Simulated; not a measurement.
**TaRh3: stress in a strained cell**

Aim: deform TaRh3 (zz strain of -2 %) and compute stress, forces and field gradients with LAPW, PAW and all-electron datasets made for the crystal.

Method: DFT PBEsol, scalar-relativistic.

**1. The structure to begin with**

Symmetry: Pm-3m, No. 221, cubic system. The conventional cell has a = 3.860 Å, b = 3.860 Å, c = 3.860 Å, α = 90.00°, β = 90.00°, γ = 90.00°. Ta (site symmetry m-3m) has 12 Rh at 2.73 Å as nearest neighbours. Rh (site symmetry 4/mmm) is surrounded by 4 Ta at 2.73 Å and 8 Rh at 2.73 Å.

Structure file:

```
Ta Rh
1.0
     3.86000    0.00000    0.00000
     0.00000    3.86000    0.00000
     0.00000    0.00000    3.86000
Ta Rh
1 3
Cartesian
  0.0000 0.0000 0.0000
  0.0000 1.9300 1.9300
  1.9300 0.0000 1.9300
  1.9300 1.9300 0.0000
```

Atoms are numbered in the order of the input: Ta1, Rh2, Rh3, Rh4.

**2. After the deformation**

Space group Pm-3m before, P4/mmm after.

**3. All-electron LAPW**

input.yaml reads:

```yaml
crystal:
  lattice:
    - [3.86, 0.0, 0.0]
    - [0.0, 3.86, 0.0]
    - [0.0, 0.0, 3.7828]
  atoms:
    - { symbol: Ta, position: [0.0, 0.0, 0.0] }
    - { symbol: Rh, position: [0.0, 0.5, 0.5] }
    - { symbol: Rh, position: [0.5, 0.0, 0.5] }
    - { symbol: Rh, position: [0.5, 0.5, 0.0] }
kpoints:
  mp_grid: { grid: [9, 9, 9] }
  band_path:
    path:
      - [0.0, 0.0, 0.0]
      - [0.0, 0.5, 0.0]
      - [0.5, 0.5, 0.0]
      - [0.0, 0.0, 0.0]
      - [0.0, 0.0, 0.5]
      - [0.0, 0.5, 0.5]
      - [0.5, 0.5, 0.5]
      - [0.0, 0.0, 0.5]
      - [0.0, 0.5, 0.0]
    npoints: 5
scf:
  occupations: { method: fermi_dirac, width: 0.08 }
hamiltonian:
  xc: pbesol
  pseudopotentials: { kind: all_electron, lapw: { basis_error: 0.001 } }
output:
  forces: true
  stress: true
  eigenvalues: true
```

Started as:

```bash
$ dft run input.yaml --threads 1 --pin off --max-ram 4096MiB --backend cpu --events-out ev --progress --plain --runs-dir out
```

The log of the run (excerpt; [...] marks lines left out):

```text
LAPW: plane waves up to 8.687 Å⁻¹, error target 1.0e-3 eV per atom; small_component_spin mean_spin; Rh in spheres of 1.321 Å, 27 of its electrons in bands, Dirac shells []; Ta in spheres of 1.381 Å, 43 of its electrons in bands, Dirac shells []
[...]
Pseudopotentials: kind: all_electron
Pseudopotential: Ta, LAPW, valence charge 43, Koelling and Harmon's equation, gaussian nucleus
Pseudopotential: Rh, LAPW, valence charge 27, Koelling and Harmon's equation, gaussian nucleus
Functional definition: PBEsol
[...]
Crystal: 4 atoms, lattice volume = 56.362 Å³
Basis set: ecut = 287.4956051201398 eV, 619 PW (Γ), exchange–correlation at level 2
Bands: 75, of which v1, the nominal top of the filled ones, is band 62 counted from 1 (61 counted from 0)
Symmetry: 16 space group operations
Space group: P4/mmm (ITA 123), of the structure as read, at distance tolerance 3.8e-5 Å
k-points: 75 of 729
[...]
SCF iter   1: F=—  HF=-814817.488759 eV  |F-HF|=—  |Δ(HF+E_count)|=         —  Δρ=4.93e-2  dr2=1.23e0  ethr=9.87e-4  ⟨swp⟩=2.1  Hψ=34820  notcnv=0
[...]
the basis was enlarged: its passes take 934.0 KiB over the memory plan, 1 of 1 planned eigensolver slots
[...]
SCF iter  12: F=-814815.387497 eV  HF=-814815.387497 eV  |F-HF|=7.52e-8  |Δ(HF+E_count)|=   1.28e-7  Δρ=9.10e-6  dr2=7.41e-8  ethr=5.99e-10  ⟨swp⟩=2.0  Hψ=16404  notcnv=0
[...]
NSCF: frozen V_eff on 41 k-points
SCF converged after 12 iterations
Free energy (F): -814815.387497 eV
[...]
E sigma→0 (E₀):  -814815.366391 eV
Entropy (-TS):   -0.042212 eV (-10.553 meV/atom)
Fermi energy:    26.094949 eV
[...]
--- Forces (eV/Å), atoms counted from 1 ---
  atom   1  Ta    -0.00000000     0.00000000     0.00000000
  atom   2  Rh    -0.00000000    -0.00000000     0.00000000
  atom   3  Rh    -0.00000000    -0.00000000    -0.00000000
  atom   4  Rh     0.00000000    -0.00000000    -0.00000000
[...]
--- Stress (GPa, compression-positive) ---
        1.322703      -0.000000      -0.000000
       -0.000000       1.322703      -0.000000
       -0.000000      -0.000000       6.545803
  P = ⅓ Tr σ = 3.0637 GPa (30.637 kbar)
--- Band table (eV; the first three rows and the last of 75) ---
[...]
```

It took 2 min on 1 thread of Intel Xeon Platinum 8488C (Sapphire Rapids), shared host; peak memory 0.98 GiB.

Result: pressure 3.06 GPa; no gap.

**4. Frozen-core PAW**

input.yaml reads:

```yaml
crystal:
  lattice:
    - [3.86, 0.0, 0.0]
    - [0.0, 3.86, 0.0]
    - [0.0, 0.0, 3.7828]
  atoms:
    - { symbol: Ta, position: [0.0, 0.0, 0.0] }
    - { symbol: Rh, position: [0.0, 0.5, 0.5] }
    - { symbol: Rh, position: [0.5, 0.0, 0.5] }
    - { symbol: Rh, position: [0.5, 0.5, 0.0] }
kpoints:
  mp_grid: { grid: [9, 9, 9] }
scf:
  occupations: { method: fermi_dirac, width: 0.08 }
hamiltonian:
  xc: pbesol
  pseudopotentials: { kind: paw }
output:
  forces: true
  stress: true
  eigenvalues: true
  efg: { contact_densities: true }
```

Started as:

```bash
$ dft run input.yaml --threads 1 --pin off --max-ram 4096MiB --backend cpu --events-out ev --progress --plain --runs-dir out
```

The log of the run (excerpt; [...] marks lines left out):

```text
Rh, Ta: output.efg is read without spin–orbit coupling, which moves field gradients at and beside such atoms by some per cent and up to a factor of two; PAW files take it under magnetization.noncollinear and magnetization.spin_orbit
[...]
Pseudopotentials: kind: paw
Pseudopotential: Ta, paw, valence charge 13, recommended cutoff 420 eV (normal)
Pseudopotential: Rh, paw, valence charge 17, recommended cutoff 420 eV (normal)
Functional definition: PBEsol
[...]
Crystal: 4 atoms, lattice volume = 56.362 Å³
Basis set: ecut = 420 eV, 1093 PW (Γ), exchange–correlation on 54×54×54 points (8 copies of the dense FFT grid, shifted against one another)
Bands: 39, of which v1, the nominal top of the filled ones, is band 32 counted from 1 (31 counted from 0)
Symmetry: 16 space group operations
Space group: P4/mmm (ITA 123), of the structure as read, at distance tolerance 3.8e-5 Å
k-points: 75 of 729
[...]
--- Stress (GPa, compression-positive) ---
        1.187049      -0.000000      -0.000000
       -0.000000       1.187049      -0.000000
       -0.000000      -0.000000       6.410330
  P = ⅓ Tr σ = 2.9281 GPa (29.281 kbar)
--- PAW observables at the nuclei: V_zz in 10²¹ V/m², potentials from the cell's mean, atoms counted from 1 ---
  atom   1  Ta V_zz =    -0.031649   η = 0.0000   by run symmetry: allowed
            electrostatic potential = -14501.830654 V   contact ρ = 8144299.411871 e/Å³
  atom   2  Rh V_zz =    -3.168454   η = 0.3641   by run symmetry: allowed
            electrostatic potential = -7031.413203 V   contact ρ = 788689.765881 e/Å³
  atom   3  Rh V_zz =    -3.168454   η = 0.3641   by run symmetry: allowed
            electrostatic potential = -7031.413203 V   contact ρ = 788689.765881 e/Å³
  atom   4  Rh V_zz =    -3.198584   η = 0.0000   by run symmetry: allowed
            electrostatic potential = -7031.464203 V   contact ρ = 788688.948879 e/Å³
--- Band table (eV; the first three rows and the last of 75) ---
[...]
```

Run time: 9.2 s. Hardware: 1 thread of Intel Xeon Platinum 8488C (Sapphire Rapids), shared host; peak memory 0.52 GiB.

Result: pressure 2.93 GPa; no gap; Vzz Ta1 -0.03 (η = 0.00), Rh2 -3.17 (η = 0.36), Rh4 -3.20 (η = 0.00) (10²¹ V/m²).

**5. All-electron PAW on datasets made for the crystal**

input.yaml, as its differences from that of step 4:

```diff
@@ -16,3 +16,3 @@
   xc: pbesol
-  pseudopotentials: { kind: paw }
+  pseudopotentials: { kind: all_electron, datasets: crystal }
 output:
```

Started as:

```bash
$ dft run input.yaml --threads 1 --pin off --max-ram 4096MiB --backend cpu --events-out ev --progress --plain --runs-dir out
```

The log of the run (excerpt; [...] marks lines left out):

```text
[...]
band count auto-derived: 41 (N_el = 64.0; filled up to band 32; 39 by the electrons, moments and atoms)
Rh, Ta: output.efg is read without spin–orbit coupling, which moves field gradients at and beside such atoms by some per cent and up to a factor of two; PAW files take it under magnetization.noncollinear and magnetization.spin_orbit
[...]
Pseudopotentials: kind: all_electron
Pseudopotential: Ta, paw, valence charge 27, recommended cutoff 280 eV (normal), Koelling and Harmon's equation, gaussian nucleus
Pseudopotential: Rh, paw, valence charge 17, recommended cutoff 280 eV (normal), Koelling and Harmon's equation, gaussian nucleus
Functional definition: PBEsol
[...]
Crystal: 4 atoms, lattice volume = 56.362 Å³
Basis set: ecut = 280 eV, 611 PW (Γ), exchange–correlation on 48×48×48 points (8 copies of the dense FFT grid, shifted against one another)
[...]
        1.323789      -0.000000      -0.000000
       -0.000000       1.323789      -0.000000
       -0.000000      -0.000000       6.547007
  P = ⅓ Tr σ = 3.0649 GPa (30.649 kbar)
  It holds what live shells' own plane waves past their cutoff add
--- PAW observables at the nuclei: V_zz in 10²¹ V/m², potentials from the cell's mean, atoms counted from 1 ---
  atom   1  Ta V_zz =    -0.031932   η = 0.0000   by run symmetry: allowed
            electrostatic potential = -14499.059397 V   contact ρ = 8140319.330246 e/Å³
  atom   2  Rh V_zz =    -3.129856   η = 0.3710   by run symmetry: allowed
            electrostatic potential = -7029.551884 V   contact ρ = 788711.725881 e/Å³
  atom   3  Rh V_zz =    -3.129856   η = 0.3710   by run symmetry: allowed
            electrostatic potential = -7029.551884 V   contact ρ = 788711.725866 e/Å³
  atom   4  Rh V_zz =    -3.158862   η = 0.0000   by run symmetry: allowed
            electrostatic potential = -7029.602165 V   contact ρ = 788710.909644 e/Å³
--- Band table (eV; the first three rows and the last of 75) ---
[...]
```

Wall time 85 s (1 thread of Intel Xeon Platinum 8488C (Sapphire Rapids), shared host); peak memory 1.6 GiB.

This run gives: pressure 3.06 GPa; no gap; Vzz Ta1 -0.03 (η = 0.00), Rh2 -3.13 (η = 0.37), Rh4 -3.16 (η = 0.00) (10²¹ V/m²).

**6. Stress and forces compared**

Stress (GPa, compression positive):

```tsv
method	xx	yy	zz	yz	xz	xy
LAPW	1.32	1.32	6.55	0.00	0.00	0.00
PAW	1.19	1.19	6.41	0.00	0.00	0.00
crystal datasets	1.32	1.32	6.55	0.00	0.00	0.00
```

| method | pressure (GPa) | Vzz Ta1 (10²¹ V/m²) | Vzz Rh2 (10²¹ V/m²) | Vzz Rh4 (10²¹ V/m²) | SCF cycles, all passes |
| --- | --- | --- | --- | --- | --- |
| LAPW | 3.06 | – | – | – | 12 |
| PAW | 2.93 | -0.03 | -3.17 | -3.20 | 6 |
| crystal datasets | 3.06 | -0.03 | -3.13 | -3.16 | 12 |

**7. Results**

| quantity | value |
| --- | --- |
| pressure | LAPW 3.06, PAW 2.93, crystal datasets 3.06 GPa |
| largest shear or deviatoric stress (LAPW) | 3.48 GPa |

In words: The largest part of the stress beyond the pressure is 3.48 GPa in size, in the zz component; the atoms are carried along and not relaxed. No run of the undeformed cell stands beside it, so the pressure holds what the given cell had before the change. PAW: stress within 0.14 GPa of LAPW. Crystal datasets: stress within 0.01 GPa of LAPW. Spin-orbit coupling is left out, though the cell holds Ta; in elements this heavy it can shift bands and gaps by tenths of an eV.
